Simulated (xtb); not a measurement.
**CH7O2PSi (SMILES CO[SiH](O)P) at GFN1-xTB**

What is the vertical ionisation energy of CH7O2PSi at GFN1-xTB? 

Program for the calculation: xtb 6.7.1.

20 further runs of the same task are left out: 20 set aside as unsound or not needed.

### Step 1. The structure to begin with

The species is CH7O2PSi (12 atoms), meant as a singlet with charge 0. SMILES: `CO[SiH](O)P`. The coordinates come from a GFN2-xTB relaxation. This is one conformer, not always the lowest.

Bond lengths: C1–O2 1.398 Å, O2–Si3 1.624 Å, Si3–O4 1.629 Å, Si3–P5 2.227 Å, C1–H6 1.092 Å, C1–H7 1.092 Å, C1–H8 1.090 Å, Si3–H9 1.459 Å, O4–H10 0.954 Å, P5–H11 1.382 Å, P5–H12 1.380 Å. Some angles: C1–O2–Si3 126.9°, O2–Si3–O4 113.7°, O2–Si3–P5 99.2°, O4–Si3–P5 111.5°, O2–C1–H6 110.2°, O2–C1–H7 110.9°, O2–C1–H8 108.1°, O2–Si3–H9 113.2°, O4–Si3–H9 99.0°, P5–Si3–H9 121.0°.

### Step 2. Energy and forces at GFN1-xTB

in.coord

```
$coord angs
    -1.2576100     1.1607500     1.1699500  C
    -0.0545700     0.7174700     0.6123200  O
     0.1237800    -0.3694700    -0.5809500  Si
    -0.6170600    -1.7905600    -0.2895700  O
     2.3402500    -0.5809500    -0.5399200  P
    -1.7276100     1.8981500     0.5156900  H
    -1.9505300     0.3295200     1.3143800  H
    -1.0345000     1.6220900     2.1320600  H
    -0.5715800     0.0044700    -1.8073300  H
    -0.2701600    -2.4326400     0.3253000  H
     2.4081200    -1.2161100    -1.7658300  H
     2.6114900     0.6572700    -1.0860900  H
$end
```

Run with:

```sh
$ xtb --grad -c 0 --gfn 1 -- in.coord | tee in.out
```

The log of the run:

```text
* xtb version 6.7.1
[...]
          :  # basis functions                  46          :
[...]
          :  # electrons                        32          :
[...]
          :  Hamiltonian                  GFN1-xTB          :
[...]
          :  net charge                          0          :
          :  unpaired electrons                  0          :
[...]
   *** convergence criteria satisfied after 11 iterations ***
[...]
         ::                     SUMMARY                     ::
         :::::::::::::::::::::::::::::::::::::::::::::::::::::
         :: total energy             -19.929658697814 Eh    ::
         :: gradient norm              0.035592476427 Eh/a0 ::
         :: HOMO-LUMO gap              5.879589529109 eV    ::
         ::.................................................::
         :: SCC energy               -20.076486535943 Eh    ::
         :: -> electrostatic           0.071629362179 Eh    ::
         :: repulsion energy           0.151089345160 Eh    ::
         :: dispersion energy         -0.004261507031 Eh    ::
         :: halogen bond corr.         0.000000000000 Eh    ::
         :: add. restraining           0.000000000000 Eh    ::
         :: total charge               0.000000000000 e     ::
         :::::::::::::::::::::::::::::::::::::::::::::::::::::
[...]
        16        2.0000           -0.3808978             -10.3648 (HOMO)
        17                         -0.1648268              -4.4852 (LUMO)
[...]
     #   Z sym  total        # sym  WBO       # sym  WBO       # sym  WBO
 ---------------------------------------------------------------------------
     1   6 C    3.916 --     6 H    0.986     8 H    0.986     7 H    0.984
                             2 O    0.923
     2   8 O    2.310 --     3 Si   1.287     1 C    0.923
     3  14 Si   4.848 --     4 O    1.324     2 O    1.287     5 P    1.147
                             9 H    0.929
     4   8 O    2.221 --     3 Si   1.324    10 H    0.838
     5  15 P    3.129 --     3 Si   1.147    11 H    0.947    12 H    0.946
     6   1 H    1.012 --     1 C    0.986
     7   1 H    1.009 --     1 C    0.984
     8   1 H    1.019 --     1 C    0.986
     9   1 H    0.994 --     3 Si   0.929
    10   1 H    0.879 --     4 O    0.838
    11   1 H    1.004 --     5 P    0.947
[...]
          | TOTAL ENERGY              -19.929658697814 Eh   |
          | GRADIENT NORM               0.035592476427 Eh/α |
          | HOMO-LUMO GAP               5.879589529109 eV   |
           -------------------------------------------------
[...]
```

Standard error:

```text
normal termination of xtb
```

It took 0.047 s on 1 thread of Intel Xeon Platinum 8559C (Emerald Rapids), shared host.

### Step 3. The doublet cation at the same level

struc.tmol

```
$coord
     -2.376538471591      2.193499599159      2.210885079506  c
     -0.103122354621      1.355821802635      1.157117100631  o
      0.233910299706     -0.698197111265     -1.097836392101  si
     -1.166074402462     -3.383668009710     -0.547207993908  o
      4.422431563155     -1.097836392101     -1.020300929208  p
     -3.264709750165      3.586983643458      0.974512865208  h
     -3.685967497866      0.622702552587      2.483818223686  h
     -1.954921675925      3.065305849494      4.029009481270  h
     -1.080129658314      0.008447075777     -3.415358716820  h
     -0.510528409829     -4.597023359810      0.614727908341  h
      4.550687275234     -2.298114837419     -3.336935082648  h
      4.935000877199      1.242060289933     -2.052412646695  h
$end
```

Run with:

```sh
$ xtb --grad -c 1 -u 1 --json --gfn 1 -- struc.tmol > struc.out 2> xtb.err
```

The log of the run:

```text
* xtb version 6.7.1
[...]
          :  # basis functions                  46          :
[...]
          :  # electrons                        31          :
[...]
          :  Hamiltonian                  GFN1-xTB          :
[...]
          :  net charge                          1          :
          :  unpaired electrons                  1          :
[...]
   *** convergence criteria satisfied after 15 iterations ***
[...]
         ::                     SUMMARY                     ::
         :::::::::::::::::::::::::::::::::::::::::::::::::::::
         :: total energy             -19.428398764242 Eh    ::
         :: gradient norm              0.065254862774 Eh/a0 ::
         :: HOMO-LUMO gap              5.605958510399 eV    ::
         ::.................................................::
         :: SCC energy               -19.575226602366 Eh    ::
         :: -> electrostatic           0.145674409129 Eh    ::
         :: repulsion energy           0.151089345156 Eh    ::
         :: dispersion energy         -0.004261507031 Eh    ::
         :: halogen bond corr.         0.000000000000 Eh    ::
         :: add. restraining           0.000000000000 Eh    ::
         :: total charge               1.000000000000 e     ::
         :::::::::::::::::::::::::::::::::::::::::::::::::::::
[...]
        16        1.0007           -0.6191468             -16.8478 (HOMO)
        17                         -0.4131317             -11.2419 (LUMO)
[...]
     #   Z sym  total        # sym  WBO       # sym  WBO       # sym  WBO
 ---------------------------------------------------------------------------
     1   6 c    3.864 --     6 h    0.979     8 h    0.975     7 h    0.974
                             2 o    0.869
     2   8 o    2.409 --     3 si   1.402     1 c    0.869
     3  14 si   4.651 --     4 o    1.429     2 o    1.402     5 p    0.839
                             9 h    0.799
     4   8 o    2.310 --     3 si   1.429    10 h    0.791
     5  15 p    2.934 --    11 h    0.932    12 h    0.929     3 si   0.839
                             9 h    0.113
     6   1 h    1.003 --     1 c    0.979
     7   1 h    1.001 --     1 c    0.974
     8   1 h    1.007 --     1 c    0.975
     9   1 h    0.959 --     3 si   0.799     5 p    0.113
    10   1 h    0.832 --     4 o    0.791
[...]
          | TOTAL ENERGY              -19.428398764242 Eh   |
          | GRADIENT NORM               0.065254862774 Eh/α |
          | HOMO-LUMO GAP               5.605958510399 eV   |
           -------------------------------------------------
[...]
```

Standard error:

```text
normal termination of xtb
```

It took 0.063 s on 1 thread of Intel Xeon Platinum 8559C (Emerald Rapids), shared host.

### Step 4. Summary of results

At GFN1-xTB:

| quantity | value |
| --- | --- |
| singlet CH7O2PSi: total energy | -19.92966 Eh |
| singlet CH7O2PSi: dipole moment | 1.43 D |
| singlet CH7O2PSi: HOMO energy | -10.36 eV |
| singlet CH7O2PSi: LUMO energy | -4.49 eV |
| singlet CH7O2PSi: HOMO–LUMO gap | 5.88 eV |
| singlet CH7O2PSi: dispersion energy | -11.19 kJ/mol |
| singlet CH7O2PSi: largest force on an atom | 1.170 eV/Å |
| doublet cation: total energy | -19.42840 Eh |
| doublet cation: HOMO energy (partly filled) | -16.85 eV |
| doublet cation: LUMO energy | -11.24 eV |
| doublet cation: dispersion energy | -11.19 kJ/mol |
| doublet cation: largest force on an atom | 1.889 eV/Å |
| vertical ionisation energy (to the doublet cation) | 13.640 eV |

What this shows: Removing an electron at fixed nuclei costs 13.64 eV (1316 kJ/mol). The largest force (singlet CH7O2PSi) is 1.17 eV/Å: the shape isn't a stationary point for this species at this level. No empirical shift is applied, and without it xTB methods put this difference several eV too high. Mulliken charges (doublet cation) run from -0.47 on O4 to +0.62 on Si3.
